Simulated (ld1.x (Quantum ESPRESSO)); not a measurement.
# Pseudopotential generation for Gd: ultrasoft, LDA (PZ)

Do these settings give a usable potential? It is generated, then checked for transferability, scattering, ghosts and hardness.

The numbers are computed with ld1.x (Quantum ESPRESSO) 7.5 (LDA (PZ), fully relativistic, spin-unpolarised reference atom).

4 further runs of the same task are left out: 4 that didn't finish.

## 1. Settings

The settings as typed:

| Item | Value |
| --- | --- |
| element | gadolinium (Gd, Z = 64) |
| type | ultrasoft |
| frozen core | [Kr] 4d10 4f7 |
| valence charge | 11 |
| reference configuration | 5s2 5p6 5d1 6s2 6p0 |
| partial waves | 5s (bound): rcut 1.70, rcutus 1.95 bohr; 6s (bound): rcut 1.70, rcutus 1.95 bohr; 5p (bound): rcut 2.05, rcutus 2.35 bohr; 6p (bound, empty): rcut 2.05, rcutus 2.35 bohr; 5d (bound): rcut 1.90, rcutus 2.40 bohr; 5d channel at 2.1 Ry: rcut 1.90, rcutus 2.40 bohr |
| local potential | all-electron potential smoothed inside 2.05 bohr (lloc = -2) |
| core correction | Bessel-smoothed model core inside 1.30 bohr |
| augmentation charge | PSQ, inside the norm-conserving radii |

An earlier all-electron run gives the scale for the radii.

All-electron outer shells of the reference configuration (LDA (PZ), scalar-relativistic, ld1.x):

```
shell  level (eV)  outermost node (bohr)  outermost maximum (bohr)
   4d     -147.57                   0.27                      0.56
   5s      -49.86                   0.65                      1.20
   5p      -27.36                   0.70                      1.35
   4f       -8.90                      –                      0.56
   6s       -4.27                   1.60                      3.33
   5d       -2.69                   0.79                      1.97
   6p       -1.39                   1.92                      4.55
```

## 2. Generation

Gd.in reads:

```
 &input
   title='Gd', zed=64., rel=2, dft='PZ', iswitch=3,
   config='[Xe] 4f7 5d1 6s2 6p0', rel_dist='average',
   nld=5, rlderiv=2.60, eminld=-6.0, emaxld=5.0, deld=0.02
 /
 &inputp
   pseudotype=3, tm=.true., lloc=-2, rcloc=2.05,
   nlcc=.true., new_core_ps=.true., rcore=1.30,
   which_augfun='PSQ', rmatch_augfun_nc=.true.,
   file_pseudopw='Gd.UPF', file_wfcaegen='ae.wfc', file_wfcncgen='nc.wfc', file_beta='beta', file_chi='chi', file_wfcusgen='us.wfc'
 /
6
5S  1  0   2.00   0.00  1.70  1.95  0.0
6S  2  0   2.00   0.00  1.70  1.95  0.0
5P  2  1   6.00   0.00  2.05  2.35  0.0
6P  3  1   0.00   0.00  2.05  2.35  0.0
5D  3  2   1.00   0.00  1.90  2.40  0.0
5D  3  2   0.00   2.10  1.90  2.40  0.0
 &test
   configts(1)='5s2 5p6 5d1 6s2 6p0'
 /
```

Command:

```console
ld1.x < Gd.in > Gd.out
```

The output, Gd.out (without the banner and most projector matrices):

```text
     Program LD1 v.7.5
 classical turning point too close to mesh           4           3           3
 classical turning point too close to mesh           4           3          -4
     --------------------------- All-electron run ----------------------------

     Gd
     dirac relativistic calculation

     atomic number is 64.00
     dft =PZ   lsd =0 sic =0 latt =0  beta=0.20 tr2=1.0E-14
     Exchange-correlation= PZ
                           (   1   1   0   0   0   0   0)
     mesh =1263 r(mesh) = 101.10069 a.u. xmin = -7.00 dx = 0.01250
     1 Ry =  13.60569312 eV, c = 137.03599908

     n l j   nl                  e(Ry)          e(Ha)          e(eV)
     Spin orbit split results
     1 0 0.5 1S 1( 2.00)     -3675.2860     -1837.6430    -50004.8129
     2 0 0.5 2S 1( 2.00)      -606.6171      -303.3085     -8253.4460
     2 1 0.5 2P 1( 2.00)      -576.2080      -288.1040     -7839.7086
     2 1 1.5 2P 1( 4.00)      -525.1224      -262.5612     -7144.6536
     3 0 0.5 3S 1( 2.00)      -134.4422       -67.2211     -1829.1798
     3 1 0.5 3P 1( 2.00)      -121.2409       -60.6205     -1649.5668
     3 1 1.5 3P 1( 4.00)      -110.7664       -55.3832     -1507.0535
     4 0 0.5 4S 1( 2.00)       -27.0407       -13.5203      -367.9074
     4 1 0.5 4P 1( 2.00)       -21.9034       -10.9517      -298.0106
     4 1 1.5 4P 1( 4.00)       -19.5587        -9.7793      -266.1094
     3 2 1.5 3D 1( 4.00)       -87.8966       -43.9483     -1195.8946
     3 2 2.5 3D 1( 6.00)       -85.6124       -42.8062     -1164.8159
     5 0 0.5 5S 1( 2.00)        -3.6588        -1.8294       -49.7807
     5 1 0.5 5P 1( 2.00)        -2.2389        -1.1194       -30.4615
     5 1 1.5 5P 1( 4.00)        -1.9149        -0.9575       -26.0541
     4 2 1.5 4D 1( 4.00)       -11.0812        -5.5406      -150.7678
     4 2 2.5 4D 1( 6.00)       -10.6573        -5.3287      -145.0003
     4 3 2.5 4F 1( 3.00)        -0.6841        -0.3421        -9.3078
     4 3 3.5 4F 1( 4.00)        -0.6284        -0.3142        -8.5495
     5 2 1.5 5D 1( 0.40)        -0.2100        -0.1050        -2.8578
     5 2 2.5 5D 1( 0.60)        -0.1901        -0.0951        -2.5870
     6 0 0.5 6S 1( 2.00)        -0.3142        -0.1571        -4.2744
     6 1 0.5 6P 1( 0.00)        -0.1161        -0.0580        -1.5794
     6 1 1.5 6P 1( 0.00)        -0.0972        -0.0486        -1.3221
     Averaged results
     1 0     1S 1( 2.00)     -3675.2860     -1837.6430    -50004.8129
     2 0     2S 1( 2.00)      -606.6171      -303.3085     -8253.4460
     2 1     2P 1( 6.00)      -542.1509      -271.0754     -7376.3386
     3 0     3S 1( 2.00)      -134.4422       -67.2211     -1829.1798
     3 1     3P 1( 6.00)      -114.2579       -57.1289     -1554.5579
     4 0     4S 1( 2.00)       -27.0407       -13.5203      -367.9074
     4 1     4P 1( 6.00)       -20.3402       -10.1701      -276.7431
     3 2     3D 1(10.00)       -86.5261       -43.2630     -1177.2474
     5 0     5S 1( 2.00)        -3.6588        -1.8294       -49.7807
     5 1     5P 1( 6.00)        -2.0229        -1.0115       -27.5233
     4 2     4D 1(10.00)       -10.8269        -5.4134      -147.3073
     4 3     4F 1( 7.00)        -0.6523        -0.3261        -8.8745
     5 2     5D 1( 1.00)        -0.1981        -0.0991        -2.6953
     6 0     6S 1( 2.00)        -0.3142        -0.1571        -4.2744
     6 1     6P 1( 0.00)        -0.1035        -0.0517        -1.4079

     final scf error:  9.7E-15 reached in  28 iterations

     Etot =  -22545.058689 Ry,  -11272.529345 Ha, -306741.149967 eV

     Ekin =   24582.419300 Ry,   12291.209650 Ha,  334460.853212 eV
     Encl =  -55400.940679 Ry,  -27700.470339 Ha, -753768.197603 eV
     Eh   =    8757.775554 Ry,    4378.887777 Ha,  119155.606623 eV
     Exc  =    -484.312864 Ry,    -242.156432 Ha,   -6589.412199 eV

     normalization and overlap integrals

     s(1S/1S) =  1.000000  <r> =   0.0219  <r2> =    0.0007  r(max) =   0.0140
     s(2S/2S) =  1.000000  <r> =   0.0928  <r2> =    0.0102  r(max) =   0.0794
     s(2P/2P) =  1.000000  <r> =   0.0775  <r2> =    0.0074  r(max) =   0.0603
     s(2P/2P) =  1.000000  <r> =   0.0843  <r2> =    0.0087  r(max) =   0.0658
     s(3S/3S) =  1.000000  <r> =   0.2442  <r2> =    0.0683  r(max) =   0.2239
     s(3P/3P) =  1.000000  <r> =   0.2338  <r2> =    0.0636  r(max) =   0.2130
     s(3P/3P) =  1.000000  <r> =   0.2469  <r2> =    0.0707  r(max) =   0.2239
     s(4S/4S) =  1.000000  <r> =   0.5531  <r2> =    0.3456  r(max) =   0.5174
     s(4P/4P) =  1.000000  <r> =   0.5648  <r2> =    0.3634  r(max) =   0.5174
     s(4P/4P) =  1.000000  <r> =   0.5947  <r2> =    0.4025  r(max) =   0.5440
     s(3D/3D) =  1.000000  <r> =   0.2188  <r2> =    0.0564  r(max) =   0.1788
     s(3D/3D) =  1.000000  <r> =   0.2229  <r2> =    0.0584  r(max) =   0.1811
     s(5S/5S) =  1.000000  <r> =   1.3322  <r2> =    1.9981  r(max) =   1.1956
     s(5P/5P) =  1.000000  <r> =   1.4955  <r2> =    2.5427  r(max) =   1.3049
     s(5P/5P) =  1.000000  <r> =   1.5939  <r2> =    2.8916  r(max) =   1.3718
     s(4D/4D) =  1.000000  <r> =   0.6302  <r2> =    0.4611  r(max) =   0.5508
     s(4D/4D) =  1.000000  <r> =   0.6408  <r2> =    0.4765  r(max) =   0.5647
     s(4F/4F) =  1.000000  <r> =   0.8588  <r2> =    0.9715  r(max) =   0.5647
     s(4F/4F) =  1.000000  <r> =   0.8719  <r2> =    1.0052  r(max) =   0.5718
     s(5D/5D) =  1.000000  <r> =   2.7683  <r2> =    9.4564  r(max) =   1.9467
     s(5D/5D) =  1.000000  <r> =   2.8707  <r2> =   10.1958  r(max) =   1.9959
     s(6S/6S) =  1.000000  <r> =   3.9492  <r2> =   17.7319  r(max) =   3.3321
     s(6P/6P) =  1.000000  <r> =   5.2865  <r2> =   32.1845  r(max) =   4.3324
     s(6P/6P) =  1.000000  <r> =   5.6511  <r2> =   36.7750  r(max) =   4.6698

     ------------------------ End of All-electron run ------------------------

     --------------------- Generating US pseudopotential ---------------------

      Generating local potential from pseudized AE potential:
      Matching radius rcloc =   2.0500
      Enforcing V''(0)=0 (lloc=-2)

      Local pseudo, rcloc= 2.046 Estimated cut-off energy=     7.63 Ry

      Computing core charge for nlcc:

       r > 1.30 : true rho core
      Core charge pseudized with two Bessel functions
      Integrated core pseudo-charge :  11.51

     Fully relativistic calculation: |psi|^2

     Wfc 5S LC norm =  0.99972651 SC norm =  0.00027332 missing  0.00000017

     Wfc 6S LC norm =  0.99996932 SC norm =  0.00002859 missing  0.00000209

     Wfc 5P LC norm =  0.99978299 SC norm =  0.00021682 missing  0.00000019

     Wfc 5P LC norm =  0.99980783 SC norm =  0.00019118 missing  0.00000099

     Wfc 6P LC norm =  0.99998371 SC norm =  0.00001529 missing  0.00000100

     Wfc 6P LC norm =  0.99998568 SC norm =  0.00001192 missing  0.00000240

     Wfc 5D LC norm =  0.99993249 SC norm =  0.00006733 missing  0.00000018

     Wfc 5D LC norm =  0.99993707 SC norm =  0.00005671 missing  0.00000622
      Wfc-us  5S rcutus= 1.947  Estimated cut-off energy=    14.19 Ry
      Wfc-us  6S rcutus= 1.947  Estimated cut-off energy=    27.67 Ry
      Wfc-us  5P rcutus= 2.378  Estimated cut-off energy=    15.14 Ry
      Wfc-us  5P rcutus= 2.378  Estimated cut-off energy=    14.94 Ry
      Wfc-us  6P rcutus= 2.378  Estimated cut-off energy=    28.01 Ry
      Wfc-us  6P rcutus= 2.378  Estimated cut-off energy=    27.12 Ry
      Wfc-us  5D rcutus= 2.378  Estimated cut-off energy=    19.97 Ry
      Wfc-us  5D rcutus= 2.378  Estimated cut-off energy=    19.91 Ry
      Wfc-us  5D rcutus= 2.378  Estimated cut-off energy=    33.94 Ry
      Wfc-us  5D rcutus= 2.378  Estimated cut-off energy=    33.33 Ry

     Q pseudized with Bessel functions
     Expected ecutrho=     126.8675 due to l1=  0   l2=  2

     ------------------- End of pseudopotential generation -------------------

 classical turning point too close to mesh           4           3           3
 classical turning point too close to mesh           4           3          -4
     [... the all-electron block is printed once more ...]


     Computing logarithmic derivative in   2.61140
     Computing logarithmic derivative in   2.61140
     Computing the partial wave expansion
     R is outside the sphere for l=    0 j= 0.50
     R is outside the sphere for l=    0 j= 0.50
     R is outside the sphere for l=    1 j= 0.50
     R is outside the sphere for l=    1 j= 0.50
     R is outside the sphere for l=    1 j= 1.50
     R is outside the sphere for l=    1 j= 1.50
     R is outside the sphere for l=    2 j= 1.50
     R is outside the sphere for l=    2 j= 1.50
     R is outside the sphere for l=    2 j= 2.50
     R is outside the sphere for l=    2 j= 2.50

     ---------------------- Testing the pseudopotential ----------------------

     Gd
     dirac relativistic calculation

     atomic number is 64.00   valence charge is 11.00
     dft =PZ   lsd =0 sic =0 latt =0  beta=0.20 tr2=1.0E-14
     mesh =1263 r(mesh) = 101.10069 xmin = -7.00 dx = 0.01250

     n l  j  nl             e AE (Ry)       e PS (Ry)    De AE-PS (Ry)
     1 0 0.5 5S   1( 2.00)       -3.65882       -3.65882       -0.00000
     2 1 0.5 5P   1( 2.00)       -2.23888       -2.23888        0.00000
     2 1 1.5 5P   1( 4.00)       -1.91494       -1.91494        0.00000
     3 2 1.5 5D   1( 0.40)       -0.21005       -0.21004       -0.00000
     3 2 2.5 5D   1( 0.60)       -0.19014       -0.19014        0.00000
     2 0 0.5 6S   1( 2.00)       -0.31416       -0.31416       -0.00000
     3 1 0.5 6P   1( 0.00)       -0.11609       -0.11608       -0.00000
     3 1 1.5 6P   1( 0.00)       -0.09717       -0.09717       -0.00000

     eps = 8.5E-17  iter =  4

     Etot =  -22545.058689 Ry,  -11272.529345 Ha, -306741.149967 eV
     Etotps =   -96.601081 Ry,     -48.300541 Ha,   -1314.324667 eV

     Ekin =      22.721288 Ry,      11.360644 Ha,     309.138869 eV
     Encl =    -134.028410 Ry,     -67.014205 Ha,   -1823.549410 eV
     Ehrt =      56.710007 Ry,      28.355003 Ha,     771.578951 eV
     Ecxc =     -34.245262 Ry,     -17.122631 Ha,    -465.930529 eV
     (Ecc =     -21.292883 Ry,     -10.646441 Ha,    -289.704429 eV)
     Epseu=      -7.758704 Ry,      -3.879352 Ha,    -105.562548 eV

     ---------------------- End of pseudopotential test ----------------------
```

Run time: 2.8 s. Hardware: 1 thread, shared host. (Generation and the later configuration tests together.)

## 3. Testing the new file in other configurations

Gd.test.in reads:

```
 &input
   title='Gd', zed=64., rel=2, dft='PZ', iswitch=2,
   config='[Xe] 4f7 5d1 6s2 6p0', rel_dist='average'
 /
 &test
   file_pseudo='Gd.UPF', nconf=8,
   configts(1)='5s2 5p6 5d1 6s2 6p0',
   configts(2)='5s2 5p6 5d1 6s1 6p0',
   configts(3)='5s2 5p6 5d1 6s0 6p0',
   configts(4)='5s2 5p6 5d0 6s0 6p0',
   configts(5)='5s2 5p6 5d2 6s1 6p0',
   configts(6)='5s1 5p6 5d1 6s2 6p0',
   configts(7)='5s2 5p6 5d2 6s0 6p0',
   configts(8)='5s2 5p6 5d1 6s0 6p1'
 /
```

Command:

```console
ld1.x < Gd.test.in > Gd.test.out
```

Gd.test.out, the pseudopotential blocks:

```text
     ---------------------- Testing the pseudopotential ----------------------

     Gd
     dirac relativistic calculation

     atomic number is 64.00   valence charge is 11.00
     dft =PZ   lsd =0 sic =0 latt =0  beta=0.20 tr2=1.0E-14
     mesh =1263 r(mesh) = 101.10069 xmin = -7.00 dx = 0.01250

     n l  j  nl             e AE (Ry)       e PS (Ry)    De AE-PS (Ry)
     1 0 0.5 5S   1( 2.00)       -3.65882       -3.65882       -0.00000
     2 1 0.5 5P   1( 2.00)       -2.23888       -2.23888        0.00000
     2 1 1.5 5P   1( 4.00)       -1.91494       -1.91494        0.00000
     3 2 1.5 5D   1( 0.40)       -0.21005       -0.21004       -0.00000
     3 2 2.5 5D   1( 0.60)       -0.19014       -0.19014        0.00000
     2 0 0.5 6S   1( 2.00)       -0.31416       -0.31416       -0.00000
     3 1 0.5 6P   1( 0.00)       -0.11609       -0.11608       -0.00000
     3 1 1.5 6P   1( 0.00)       -0.09717       -0.09717       -0.00000

     eps = 8.5E-17  iter =  4

     Etot =  -22545.058689 Ry,  -11272.529345 Ha, -306741.149967 eV
     Etotps =   -96.601081 Ry,     -48.300541 Ha,   -1314.324667 eV

     Ekin =      22.721288 Ry,      11.360644 Ha,     309.138869 eV
     Encl =    -134.028410 Ry,     -67.014205 Ha,   -1823.549410 eV
     Ehrt =      56.710007 Ry,      28.355003 Ha,     771.578951 eV
     Ecxc =     -34.245262 Ry,     -17.122631 Ha,    -465.930529 eV
     (Ecc =     -21.292883 Ry,     -10.646441 Ha,    -289.704429 eV)
     Epseu=      -7.758704 Ry,      -3.879352 Ha,    -105.562548 eV

     ---------------------- End of pseudopotential test ----------------------

     ---------------------- Testing the pseudopotential ----------------------

     Gd
     [...]
     n l  j  nl             e AE (Ry)       e PS (Ry)    De AE-PS (Ry)
     1 0 0.5 5S   1( 2.00)       -4.13102       -4.13456        0.00354
     2 1 0.5 5P   1( 2.00)       -2.71023       -2.71422        0.00400
     2 1 1.5 5P   1( 4.00)       -2.38551       -2.38813        0.00262
     3 2 1.5 5D   1( 0.40)       -0.64927       -0.65014        0.00087
     3 2 2.5 5D   1( 0.60)       -0.62618       -0.62698        0.00081
     2 0 0.5 6S   1( 1.00)       -0.70172       -0.70236        0.00064
     3 1 0.5 6P   1( 0.00)       -0.45509       -0.45471       -0.00039
     3 1 1.5 6P   1( 0.00)       -0.42371       -0.42357       -0.00014

     eps = 1.8E-15  iter =  7

     Etot =  -22544.554780 Ry,  -11272.277390 Ha, -306734.293930 eV
     Etotps =   -96.096955 Ry,     -48.048478 Ha,   -1307.465684 eV
     dEtot_ae =       0.503909 Ry
     dEtot_ps =       0.504126 Ry,   Delta E=      -0.000217 Ry

     [...]
     ---------------------- End of pseudopotential test ----------------------

     ---------------------- Testing the pseudopotential ----------------------

     Gd
     [...]
     n l  j  nl             e AE (Ry)       e PS (Ry)    De AE-PS (Ry)
     1 0 0.5 5S   1( 2.00)       -4.67942       -4.69134        0.01192  !
     2 1 0.5 5P   1( 2.00)       -3.25606       -3.26930        0.01324  !
     2 1 1.5 5P   1( 4.00)       -2.92930       -2.93839        0.00909  !
     3 2 1.5 5D   1( 0.40)       -1.14797       -1.15195        0.00398
     3 2 2.5 5D   1( 0.60)       -1.12121       -1.12499        0.00378
     2 0 0.5 6S   1( 0.00)       -1.11720       -1.12064        0.00343
     3 1 0.5 6P   1( 0.00)       -0.82010       -0.81918       -0.00092
     3 1 1.5 6P   1( 0.00)       -0.77528       -0.77552        0.00025

     eps = 3.1E-16  iter =  7

     Etot =  -22543.645197 Ry,  -11271.822599 Ha, -306721.918429 eV
     Etotps =   -95.185669 Ry,     -47.592835 Ha,   -1295.067004 eV
     dEtot_ae =       1.413492 Ry
     dEtot_ps =       1.415412 Ry,   Delta E=      -0.001920 Ry

     [...]
     ---------------------- End of pseudopotential test ----------------------
```

5 tests gave no usable energy difference (5s2 5p6 5d0 6s0 6p0; 5s2 5p6 5d2 6s1 6p0; 5s1 5p6 5d1 6s2 6p0; 5s2 5p6 5d2 6s0 6p0; others); the test run stopped with "negative rho".

The tests as a table, with energies relative to 5s2 5p6 5d1 6s2 6p0.

```csv
valence configuration,charge,ΔE all-electron (eV),error AE − PS (meV)
5s2 5p6 5d1 6s1 6p0,+1,6.856,-3.0
5s2 5p6 5d1 6s0 6p0,+2,19.232,-26
```

## 4. Scattering by logarithmic derivatives

Taken from the files of the generation run. The phase is arctan(r·u′/u) with u = r·R, unwrapped, with energies in Ry. A pole is an energy at which the radial function vanishes at the test radius. The pseudo phase is shifted by a multiple of π to meet the all-electron one at the reference energy. Levels narrower than the energy grid can be missing from the poles. The last column is the largest difference on the grid between −1 and +1 Ry.

| channel | radius (bohr) | reference (Ry) | poles AE | poles PS | window around the reference with phases within 0.05 rad (Ry) | largest difference near zero (rad) |
| --- | --- | --- | --- | --- | --- | --- |
| s | 2.61 | -0.31 | -3.53, 3.98 | -3.53, 3.72 | the whole range | 0.006 |
| p1/2 | 2.61 | -0.12 | -1.97 | -1.97, 4.51 | below 1.4 | 0.004 |
| p3/2 | 2.61 | -0.10 | -1.55 | -1.55, 4.56 | below 1.5 | 0.002 |
| d3/2 | 2.61 | -0.21 | 0.95 | 0.95 | below 3.8 | 0.000 |
| d5/2 | 2.61 | -0.19 | 1.03 | 1.03 | below 3.9 | 0.001 |

Phases (rad) along the scan:

| E (Ry) | s AE | s PS | p3/2 AE | p3/2 PS |
| --- | --- | --- | --- | --- |
| -6.00 | 1.386 | 1.386 | 1.396 | 1.395 |
| -5.48 | 1.371 | 1.371 | 1.385 | 1.384 |
| -4.96 | 1.348 | 1.347 | 1.371 | 1.370 |
| -4.44 | 1.302 | 1.302 | 1.353 | 1.352 |
| -3.92 | 1.025 | 1.024 | 1.327 | 1.326 |
| -3.40 | -1.649 | -1.649 | 1.285 | 1.284 |
| -2.88 | -1.753 | -1.753 | 1.198 | 1.197 |
| -2.36 | -1.804 | -1.804 | 0.806 | 0.804 |
| -1.84 | -1.854 | -1.854 | -1.359 | -1.359 |
| -1.32 | -1.920 | -1.921 | -1.647 | -1.647 |
| -0.80 | -2.026 | -2.026 | -1.742 | -1.743 |
| -0.28 | -2.235 | -2.235 | -1.816 | -1.816 |
| 0.24 | -2.757 | -2.759 | -1.904 | -1.904 |
| 0.76 | -3.712 | -3.718 | -2.043 | -2.046 |
| 1.28 | -4.242 | -4.249 | -2.338 | -2.358 |
| 1.80 | -4.453 | -4.460 | -3.094 | -3.208 |
| 2.32 | -4.560 | -4.568 | -3.971 | -4.082 |
| 2.84 | -4.625 | -4.635 | -4.330 | -4.406 |
| 3.36 | -4.671 | -4.684 | -4.485 | -4.550 |
| 3.88 | -4.706 | -4.725 | -4.570 | -4.634 |
| 4.40 | -4.737 | -4.764 | -4.624 | -4.695 |
| 4.92 | -4.765 | -4.809 | -4.664 | -4.750 |

## 5. Cutoff and ghost test in a Bessel basis

A separate test, outside the generator: the pseudo-atom's Hamiltonian at the reference potential is diagonalised in spherical Bessel functions j_l(qr) that vanish at 20 bohr, with q² up to the cutoff.

All-electron valence levels (Ry): 5s -3.6588, 6s -0.3142, 5p1/2 -2.2389, 6p1/2 -0.1161, 5p3/2 -1.9149, 6p3/2 -0.0972, 5d3/2 -0.2100, 5d5/2 -0.1901. The lowest levels of each channel (Ry) by cutoff; the last column sums, over occupied levels, occupation times the distance from the level at 400 Ry. A positive value at high cutoff is not a bound level.

| cutoff (Ry) | s #1 | s #2 | p1/2 #1 | p1/2 #2 | p3/2 #1 | p3/2 #2 | d3/2 #1 | d5/2 #1 | f #1 | Σ f·Δε (mRy) |
| --- | --- | --- | --- | --- | --- | --- | --- | --- | --- | --- |
| 8 | -3.6149 | -0.2986 | -2.1976 | -0.0924 | -1.8775 | -0.0821 | -0.1682 | -0.1514 | 0.0984 | 379.0 |
| 12 | -3.6548 | -0.3079 | -2.2347 | -0.1006 | -1.9110 | -0.0887 | -0.2006 | -0.1812 | 0.0984 | 41.8 |
| 15 | -3.6579 | -0.3096 | -2.2380 | -0.1068 | -1.9139 | -0.0927 | -0.2054 | -0.1856 | 0.0984 | 9.6 |
| 18 | -3.6584 | -0.3108 | -2.2380 | -0.1111 | -1.9139 | -0.0949 | -0.2072 | -0.1873 | 0.0984 | 4.1 |
| 21 | -3.6584 | -0.3111 | -2.2382 | -0.1139 | -1.9140 | -0.0960 | -0.2073 | -0.1874 | 0.0984 | 2.7 |
| 30 | -3.6586 | -0.3114 | -2.2384 | -0.1148 | -1.9143 | -0.0963 | -0.2074 | -0.1874 | 0.0984 | 0.4 |
| 40 | -3.6587 | -0.3114 | -2.2384 | -0.1149 | -1.9143 | -0.0963 | -0.2074 | -0.1875 | 0.0984 | 0.1 |
| 400 | -3.6587 | -0.3114 | -2.2384 | -0.1149 | -1.9143 | -0.0963 | -0.2074 | -0.1875 | 0.0984 | 0.0 |

The sum stays within 10 mRy from 15 Ry and within 1 mRy from 30 Ry. The sum leaves out empty levels, which can need more. Ghost test: no level below the all-electron spectrum of its channel (s, p1/2, p3/2, d3/2, d5/2, f tested).

## 6. Outcome

| quantity | value |
| --- | --- |
| cutoffs for 10 and 1 mRy, occupied levels | 15 Ry and 30 Ry |
| bound ghosts | none found |
| largest test error (AE − PS) | -26 meV, for 5s2 5p6 5d1 6s0 6p0 (5 tests unsolved) |
| largest phase difference near zero energy, channels read | 0.006 rad |
| lowest eigenvalue of the overlap (Bessel basis) | 0.101 (p1/2) |
| density cutoff estimated by the generator | 127 Ry |

**Reading.** By total energies transferability is fair where solved: the largest error is 26 meV on 19.2 eV, for 5s2 5p6 5d1 6s0 6p0. The test run broke off, so later configurations gave nothing; the verdict rests on few tests. It counts as soft on the atom at that tolerance, with 15 Ry needed at the looser tolerance. It is free of bound ghosts as far as tested. 
